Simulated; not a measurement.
**La3PdSe: what a guessed cell relaxes into**

Where does this trial cell of La3PdSe go when cell and atoms are let free?

Method: DFT PBE, scalar-relativistic, plane waves, PAW.

### 1 Starting point

The structure is cubic, space group Pm-3m (No. 221). The conventional cell has a = 5.088 Å, b = 5.088 Å, c = 5.088 Å, α = 90.00°, β = 90.00°, γ = 90.00°. Around La (site symmetry 4/mmm) lie 2 Pd at 2.54 Å and 8 La at 3.60 Å and 4 Se at 3.60 Å. Around Pd (site symmetry m-3m) lie 6 La at 2.54 Å. Se (site symmetry m-3m) is surrounded by 12 La at 3.60 Å.

Coordinates:

```cif
data_structure
_symmetry_space_group_name_H-M 'Pm-3m'
_symmetry_Int_Tables_number 221
_cell_length_a 5.0881
_cell_length_b 5.0881
_cell_length_c 5.0881
_cell_angle_alpha 90.000
_cell_angle_beta 90.000
_cell_angle_gamma 90.000
_cell_volume 131.73
loop_
_atom_site_label
_atom_site_type_symbol
_atom_site_symmetry_multiplicity
_atom_site_Wyckoff_symbol
_atom_site_fract_x
_atom_site_fract_y
_atom_site_fract_z
_atom_site_occupancy
La1 La 3 c 0.00000 0.50000 0.50000 1
Pd1 Pd 1 b 0.50000 0.50000 0.50000 1
Se1 Se 1 a 0.00000 0.00000 0.00000 1
```

A structure generator made this guess: species swapped into a database cell of Sc3TlB (Pm-3m, No. 221), with La on the Sc sites, Se on the Tl sites and Pd on the B sites. Its size is a rough estimate.

### 2 The guess as it stands, on a coarse mesh

input.yaml

```yaml
crystal:
  lattice:
    - [5.08814713, 0.0, 0.0]
    - [0.0, 5.08814713, 0.0]
    - [0.0, 0.0, 5.08814713]
  atoms:
    - { symbol: La, position: [0.0, 0.5, 0.5] }
    - { symbol: La, position: [0.5, 0.0, 0.5] }
    - { symbol: La, position: [0.5, 0.5, 0.0] }
    - { symbol: Pd, position: [0.5, 0.5, 0.5] }
    - { symbol: Se, position: [0.0, 0.0, 0.0] }
basis:
  ecutwfc: 420
kpoints:
  mp_grid: { grid: [4, 4, 4] }
hamiltonian:
  xc: pbe
scf:
  occupations: { method: gaussian, width: 0.1 }
  lower_state_search: "off"
output:
  forces: true
  stress: true
  eigenvalues: true
```

Run with:

```console
$ dft run input.yaml --threads 1 --pin off --max-ram 2048MiB --backend cpu --events-out ev --progress --plain --runs-dir out
```

What it wrote (excerpt; [...] marks lines left out):

```text
Warning: RAYON_NUM_THREADS=1 ignored (pool sized by the plan → 1); use --threads N
[...]
Pseudopotentials: kind: paw
Pseudopotential: La, paw, valence charge 11, recommended cutoff 420 eV (normal), La.paw
Pseudopotential: Pd, paw, valence charge 18, recommended cutoff 420 eV (normal), Pd.paw
Pseudopotential: Se, paw, valence charge 16, recommended cutoff 420 eV (normal), Se.paw
Functional definition: PBE
[...]
Crystal: 5 atoms, lattice volume = 131.728 Å³
Basis set: ecut = 420 eV, 2553 PW (Γ), exchange–correlation on 72×72×72 points (8 copies of the dense FFT grid, shifted against one another)
Bands: 41, of which v1, the nominal top of the filled ones, is band 34 counted from 1 (33 counted from 0)
[...]
SCF converged after 8 iterations
Free energy (F): -31191.724428 eV
[...]
E sigma→0 (E₀):  -31191.711629 eV
Entropy (-TS):   -0.025599 eV (-5.120 meV/atom)
Fermi energy:    14.350343 eV
[...]
--- Forces (eV/Å), atoms counted from 1 ---
  atom   1  La     0.00000000     0.00000000    -0.00000000
  atom   2  La     0.00000000    -0.00000000     0.00000000
  atom   3  La     0.00000000     0.00000000     0.00000000
  atom   4  Pd     0.00000000     0.00000000     0.00000000
  atom   5  Se    -0.00000000    -0.00000000     0.00000000
[...]
--- Stress (GPa, compression-positive) ---
       21.062534       0.000000      -0.000000
       -0.000000      21.062534       0.000000
        0.000000       0.000000      21.062534
  P = ⅓ Tr σ = 21.0625 GPa (210.625 kbar)
--- Band table (eV; the first three rows and the last of 10) ---
[...]
```

Run time: 5.9 s. Hardware: 1 thread of Arm Neoverse V1, shared host; peak memory 0.4 GiB.

Read-out: pressure 21.1 GPa, largest force 0.00 eV/Å, gap on this mesh none (metal). A cheap, loose relaxation comes first.

### 3 Spin check on a coarse mesh

input.yaml: that of step 2 with these lines changed.

```diff
@@ -9,3 +9,3 @@
     - { symbol: La, position: [0.5, 0.5, 0.0] }
-    - { symbol: Pd, position: [0.5, 0.5, 0.5] }
+    - { symbol: Pd, position: [0.5, 0.5, 0.5], spin: 1.0 }
     - { symbol: Se, position: [0.0, 0.0, 0.0] }
@@ -24 +24,4 @@
   eigenvalues: true
+  populations: true
+magnetization:
+  spin_polarized: true
```

Run with:

```console
$ dft run input.yaml --threads 1 --pin off --max-ram 2048MiB --backend cpu --events-out ev --progress --plain --runs-dir out
```

What it wrote (excerpt; [...] marks lines left out):

```text
[...]
SCF converged after 15 iterations
Magnetization: 0.0000 μB (33.5000 up, 33.5000 down)
Absolute magnetization: 0.0000 μB (∫|ρ↑−ρ↓|, with the PAW one-centre terms)
Spin contamination: 0.0000 ħ² per cell (⟨S²⟩ above its minimum at these occupations)
[...]
        0.000000      21.062548       0.000000
        0.000000       0.000000      21.062548
  P = ⅓ Tr σ = 21.0625 GPa (210.625 kbar)
--- Band table (eV; the first three rows and the last of 20) ---
[...]
--- Löwdin populations: 5 sites ---
  site symbol       q [e]    m [muB]
     0     La     11.2438     0.0000
     1     La     11.2438     0.0000
     2     La     11.2438     0.0000
     3     Pd     16.8002    -0.0000
     4     Se     16.2645    -0.0000
  spilling = 0.003044 (of n_electrons = 67.000000)
```

Wall time 20 s (1 thread of Arm Neoverse V1, shared host); peak memory 0.46 GiB.

By site:

| atom | Löwdin electrons |
| --- | --- |
| La1 | 11.24 |
| La2 | 11.24 |
| La3 | 11.24 |
| Pd4 | 16.80 |
| Se5 | 16.26 |

The Löwdin counts miss 0.20 of the 67 electrons, which the atomic orbitals do not span, so they are no charges.

The same cell is solved with trial moments on Pd. The largest site moment that stays is 0.00 μB and the cell's total 0.00 μB. The workflow keeps spin only above 0.25 μB on a site, so the next run goes without spin.

[end of part 1 of 3]
